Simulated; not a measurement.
**SnHBrOF2 (SMILES [OH][Sn]([F])([F])[Br]): revPBE/def2-SVP (core potential)**

Aim: the energy change on altering one bond length of SnHBrOF2 at revPBE/def2-SVP (core potential), from 2 runs. 

The results are computed with an electronic-structure code.

84 further runs of the same task are left out: 2 that didn't finish, 82 set aside as unsound or not needed. Runs told in other sessions of the task aren't counted.

**1. The structure to begin with**

SnHBrOF2 has 6 atoms, charge 0, and is taken as a singlet. As SMILES, `[OH][Sn]([F])([F])[Br]`. The shape is that of a PBE0-D4/def2-TZVP optimisation. This is one conformer, not always the lowest.

Bond lengths: O1–Sn2 1.925 Å, Sn2–F3 1.886 Å, Sn2–F4 1.895 Å, Sn2–Br5 2.424 Å, O1–H6 0.962 Å. Angles: O1–Sn2–F3 105.7°, O1–Sn2–F4 109.6°, O1–Sn2–Br5 115.8°, F3–Sn2–F4 105.9°, F3–Sn2–Br5 110.7°, F4–Sn2–Br5 108.6°, Sn2–O1–H6 113.6°.

**2. The energy at revPBE/def2-SVP (core potential)**

File molecule.yaml:

```yaml
crystal:
  periodic: [false, false, false]
  atoms:
    - {symbol: O, position_ang: [-0.508100, 0.063600, 1.499700]}
    - {symbol: Sn, position_ang: [-0.078900, -0.013200, -0.374900]}
    - {symbol: F, position_ang: [-1.653500, 0.495100, -1.280000]}
    - {symbol: F, position_ang: [0.253500, -1.809000, -0.879000]}
    - {symbol: Br, position_ang: [1.795600, 1.350200, -1.085700]}
    - {symbol: H, position_ang: [0.233500, -0.150700, 2.073700]}
basis:
  gaussian: {orbitals: def2-SVP}
hamiltonian: {xc: {name: revPBE}}
accuracy: high
output: {orbitals: {seedname: orbitals}}
```

Launch:

```console
$ dft run molecule.yaml --threads 1 --pin off --max-ram 2610MiB --events-out events.jsonl --progress --plain --runs-dir runs
```

Log:

```text
Warning: RAYON_NUM_THREADS=1 ignored (pool sized by the plan → 1); use --threads N
Functional definition: revPBE
  name "revPBE"
  parameter kappa = 1.245
  parameter beta = 0.06672455060314922
  exchange = pbe_x(kappa = kappa, mu = beta*pi^2/3)
  correlation = pbe_c(beta = beta)
2159 factors; integrals over basis functions are off by at most 1.1e-8 eV
mean field evaluation 1: about -83346.0299 eV, gradient 7.4e1 eV
mean field evaluation 2: about -83270.2121 eV, gradient 1.9e2 eV
mean field evaluation 4: about -83354.5585 eV, gradient 2.5e1 eV
mean field evaluation 8: about -83355.6630 eV, gradient 6.8e-1 eV
mean field evaluation 16: about -83355.6623 eV, gradient 1.3e-4 eV
mean field -83355.66226342 eV, -3063.2640876835 hartree, gradient 2.1e-8 eV, S^2 0.000000; 0 other end points of the search recorded, 0 dependent functions left out
reference -83355.66226821 eV, -3063.2640878594 hartree; 42, 42 occupied and 63, 63 virtual orbitals, 2159 factors
Total energy: -83355.66226821 eV, -3063.2640878594 hartree
```

Wall time 11 s (1 thread of Arm Neoverse V2, shared host); peak memory 0.27 GiB.

**3. The distorted shape at the same level**

File run.yaml:

```yaml
crystal:
  periodic: [false, false, false]
  atoms:
    - {symbol: O, position_ang: [-1.101356, 0.235033, 1.040519]}
    - {symbol: Sn, position_ang: [-0.672156, 0.158233, -0.834081]}
    - {symbol: F, position_ang: [-2.246756, 0.666533, -1.739181]}
    - {symbol: F, position_ang: [-0.339756, -1.637567, -1.338181]}
    - {symbol: Br, position_ang: [1.202344, 1.521633, -1.544881]}
    - {symbol: H, position_ang: [0.233500, -0.150700, 2.073700]}
basis:
  gaussian: {orbitals: def2-SVP}
accuracy: high
output: {orbitals: {seedname: orbitals}}
hamiltonian: {xc: {name: revPBE}}
```

Launch:

```console
$ dft run run.yaml --threads 1 --pin off --max-ram 2610MiB --events-out events.jsonl --progress --plain --runs-dir runs
```

Log:

```text
Warning: RAYON_NUM_THREADS=1 ignored (pool sized by the plan → 1); use --threads N
[... 6 set-up lines as earlier in the session ...]
2158 factors; integrals over basis functions are off by at most 1.1e-8 eV
mean field evaluation 1: about -83339.5776 eV, gradient 7.9e1 eV
mean field evaluation 2: about -83206.7288 eV, gradient 2.0e2 eV
mean field evaluation 4: about -83350.4099 eV, gradient 2.3e1 eV
mean field evaluation 8: about -83352.1395 eV, gradient 1.9e0 eV
mean field evaluation 16: about -83352.1459 eV, gradient 3.2e-3 eV
mean field -83352.14587455 eV, -3063.1348627760 hartree, gradient 3.6e-8 eV, S^2 0.000000; 0 other end points of the search recorded, 0 dependent functions left out
reference -83352.14587951 eV, -3063.1348629583 hartree; 42, 42 occupied and 63, 63 virtual orbitals, 2158 factors
Total energy: -83352.14587951 eV, -3063.1348629583 hartree
```

It took 11 s on 1 thread of Arm Neoverse V2, shared host; peak memory 0.27 GiB.

**4. Outcome**

At revPBE/def2-SVP (core potential):

| quantity | value |
| --- | --- |
| first shape: total energy | -3063.26409 Eh |
| first shape: HOMO energy | -7.80 eV |
| first shape: LUMO energy | -3.55 eV |
| first shape: HOMO–LUMO gap | 4.26 eV |
| distorted shape: total energy | -3063.13486 Eh |
| distorted shape: HOMO energy | -7.53 eV |
| distorted shape: LUMO energy | -5.56 eV |
| distorted shape: HOMO–LUMO gap | 1.97 eV |
| energy change with the O1–H6 bond stretched from 0.962 to 1.732 Å | 3.516 eV |

One bond (distorted shape) is far stretched, which a spin-restricted single reference describes badly; a broken-symmetry solution may lie lower. With the O1–H6 bond stretched from 0.962 to 1.732 Å the energy rises by 3.52 eV (339 kJ/mol). The first shape isn't relaxed at this level, so the change isn't measured from a minimum. A restricted reference can't describe the breaking bond well at this length.
